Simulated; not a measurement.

Which settings matter for this cell? A base run comes first, then runs with one to three settings changed.

Program: an electronic-structure code, PAW, plane waves. These are calculated values, not measurements.

## 1. The system as built

17 atoms (8 Si, 8 Ge, 1 Na); a = 7.834 Å, b = 7.834 Å, c = 7.834 Å, α = 60.00°, β = 60.00°, γ = 60.00°. All atoms were shaken off their sites by about 0.02 Å along each axis. Defect site 1: (0.062, 0.312, 0.312). Starting moments add up to 1 μB.

As a file:

```cif
data_structure
_symmetry_space_group_name_H-M 'P 1'
_symmetry_Int_Tables_number 1
_cell_length_a 7.8344
_cell_length_b 7.8344
_cell_length_c 7.8344
_cell_angle_alpha 60.000
_cell_angle_beta 60.000
_cell_angle_gamma 60.000
_cell_volume 340.02
loop_
_atom_site_label
_atom_site_type_symbol
_atom_site_fract_x
_atom_site_fract_y
_atom_site_fract_z
_atom_site_occupancy
Si1 Si 0.00183 0.99742 0.00469 1
Si2 Si 0.49845 0.50109 0.50068 1
Si3 Si 0.99646 0.00371 0.49753 1
Si4 Si 0.50274 0.49977 0.99442 1
Si5 Si 0.99815 0.49883 0.00341 1
Si6 Si 0.50169 0.99492 0.49959 1
Si7 Si 0.49749 0.99522 0.00360 1
Si8 Si 0.00525 0.49821 0.50056 1
Ge1 Ge 0.12503 0.12162 0.12528 1
Ge2 Ge 0.62463 0.62410 0.62676 1
Ge3 Ge 0.12595 0.12524 0.62496 1
Ge4 Ge 0.62113 0.62856 0.12226 1
Ge5 Ge 0.12531 0.62317 0.12388 1
Ge6 Ge 0.62289 0.12566 0.62614 1
Ge7 Ge 0.62455 0.12316 0.12364 1
Ge8 Ge 0.12637 0.62464 0.62214 1
Na1 Na 0.05607 0.31486 0.32053 1
```

## 2. PBEsol single point

in.yaml

```yaml
crystal:
  lattice:
    - [0.000000, 5.539748, 5.539748]
    - [5.539748, 0.000000, 5.539748]
    - [5.539748, 5.539748, 0.000000]
  atoms:
    - { symbol: Si, position: [0.001833, 0.997422, 0.004687] }
    - { symbol: Si, position: [0.498451, 0.501093, 0.500676] }
    - { symbol: Si, position: [0.996457, 0.003709, 0.497534], spin: 0.143 }
    - { symbol: Si, position: [0.502739, 0.499765, 0.994421] }
    - { symbol: Si, position: [0.998147, 0.498825, 0.003405], spin: 0.143 }
    - { symbol: Si, position: [0.501687, 0.994919, 0.499586] }
    - { symbol: Si, position: [0.497492, 0.995216, 0.003603] }
    - { symbol: Si, position: [0.005249, 0.498211, 0.500557], spin: 0.143 }
    - { symbol: Ge, position: [0.125034, 0.121616, 0.125280], spin: 0.143 }
    - { symbol: Ge, position: [0.624628, 0.624104, 0.626759] }
    - { symbol: Ge, position: [0.125946, 0.125237, 0.624955], spin: 0.143 }
    - { symbol: Ge, position: [0.621130, 0.628558, 0.122259] }
    - { symbol: Ge, position: [0.125310, 0.623168, 0.123878], spin: 0.143 }
    - { symbol: Ge, position: [0.622885, 0.125660, 0.626139] }
    - { symbol: Ge, position: [0.624549, 0.123162, 0.123636] }
    - { symbol: Ge, position: [0.126367, 0.624643, 0.622144] }
    - { symbol: Na, position: [0.056069, 0.314861, 0.320525], spin: 0.143 }
kpoints:
  mp_grid: { grid: [2, 2, 2], shift: [0.5, 0.5, 0.5] }
hamiltonian:
  xc: pbesol
magnetization:
  spin_polarized: true
scf:
  occupations: { method: fermi_dirac, width: 0.01 }
output:
  forces: true
  eigenvalues: true
  stress: true
  populations: true
```

Run with:

```
dft run in.yaml --threads 7 --pin off --max-ram 13300MiB --runs-dir r --events-out ev --progress --plain
```

## 3. Changed settings: density cutoff ratio 1, functional RPBE

Changes to in.yaml since step 2:

```diff
@@ -25,4 +25,5 @@
   mp_grid: { grid: [2, 2, 2], shift: [0.5, 0.5, 0.5] }
+basis: { ecutrho_ratio: 1 }
 hamiltonian:
-  xc: pbesol
+  xc: rpbe
 magnetization:
@@ -31,2 +32,3 @@
   occupations: { method: fermi_dirac, width: 0.01 }
+  max_iter: 90
 output:
@@ -35,2 +37 @@
   stress: true
-  populations: true
```

## 4. Run again with charge changed by -2

Changes to in.yaml since step 3:

```diff
@@ -25,5 +25,5 @@
   mp_grid: { grid: [2, 2, 2], shift: [0.5, 0.5, 0.5] }
-basis: { ecutrho_ratio: 1 }
 hamiltonian:
-  xc: rpbe
+  xc: pbesol
+total_charge: -2
 magnetization:
@@ -32,3 +32,3 @@
   occupations: { method: fermi_dirac, width: 0.01 }
-  max_iter: 90
+  max_iter: 50
 output:
```

## 5. Changed settings: mixer anderson

Changes to in.yaml since step 4:

```diff
@@ -27,3 +27,2 @@
   xc: pbesol
-total_charge: -2
 magnetization:
@@ -32,3 +31,4 @@
   occupations: { method: fermi_dirac, width: 0.01 }
-  max_iter: 50
+  max_iter: 60
+  mixing: { algorithm: anderson }
 output:
```

## 6. Run again with density cutoff ratio 3, 4 extra bands, charge changed by 6

Changes to in.yaml since step 5:

```diff
@@ -25,4 +25,6 @@
   mp_grid: { grid: [2, 2, 2], shift: [0.5, 0.5, 0.5] }
+basis: { ecutrho_ratio: 3 }
 hamiltonian:
   xc: pbesol
+total_charge: 6
 magnetization:
@@ -31,4 +33,4 @@
   occupations: { method: fermi_dirac, width: 0.01 }
-  max_iter: 60
-  mixing: { algorithm: anderson }
+  max_iter: 90
+  n_extra_bands: 4
 output:
```

## 7. Run again with dispersion D4

Changes to in.yaml since step 6:

```diff
@@ -25,6 +25,5 @@
   mp_grid: { grid: [2, 2, 2], shift: [0.5, 0.5, 0.5] }
-basis: { ecutrho_ratio: 3 }
 hamiltonian:
   xc: pbesol
-total_charge: 6
+  dispersion: d4
 magnetization:
@@ -33,4 +32,3 @@
   occupations: { method: fermi_dirac, width: 0.01 }
-  max_iter: 90
-  n_extra_bands: 4
+  max_iter: 50
 output:
```

What does the calculation give? Wanted: for each run, settings; status; energy from base; forces from base.

As calculated:

| settings | status | cycles | time | energy from base (meV/atom) | forces from base (eV/Å rms) | filled to empty level on the mesh (eV) |
| --- | --- | --- | --- | --- | --- | --- |
| base | converged | 16 | 8.3 s (7 CPU threads) | 0 | 0 | 0.09 |
| density cutoff ratio 1, functional RPBE | converged, settings too loose | 16 | 7 s (7 CPU threads) | - | 0.269 | 0.11 |
| charge changed by -2 | converged | 14 | 6.6 s (7 CPU threads) | - | 0.170 | - |
| mixer anderson | converged | 18 | 8 s (7 CPU threads) | 0.0 | 0.000 | 0.09 |
| density cutoff ratio 3, 4 extra bands, charge changed by 6 | converged, settings too loose | 21 | 8.2 s (7 CPU threads) | - | 0.425 | - |
| dispersion D4 | converged | 16 | 7.1 s (7 CPU threads) | - | 0.001 | 0.09 |

**Reading.** Among these variants the forces move most with density cutoff ratio 3, 4 extra bands, charge changed by 6 (0.425 eV/Å rms) and least with mixer anderson (0.000).

Wall-clock times with 17 atoms in the input: RPBE single point, 7 s; PBEsol single point (5 runs), 6.6 to 8.3 s each. They ran on 7 threads of Arm Neoverse V2. This isn't a like-for-like benchmark. The hosts were shared, so the times are rough. The program was a development build.
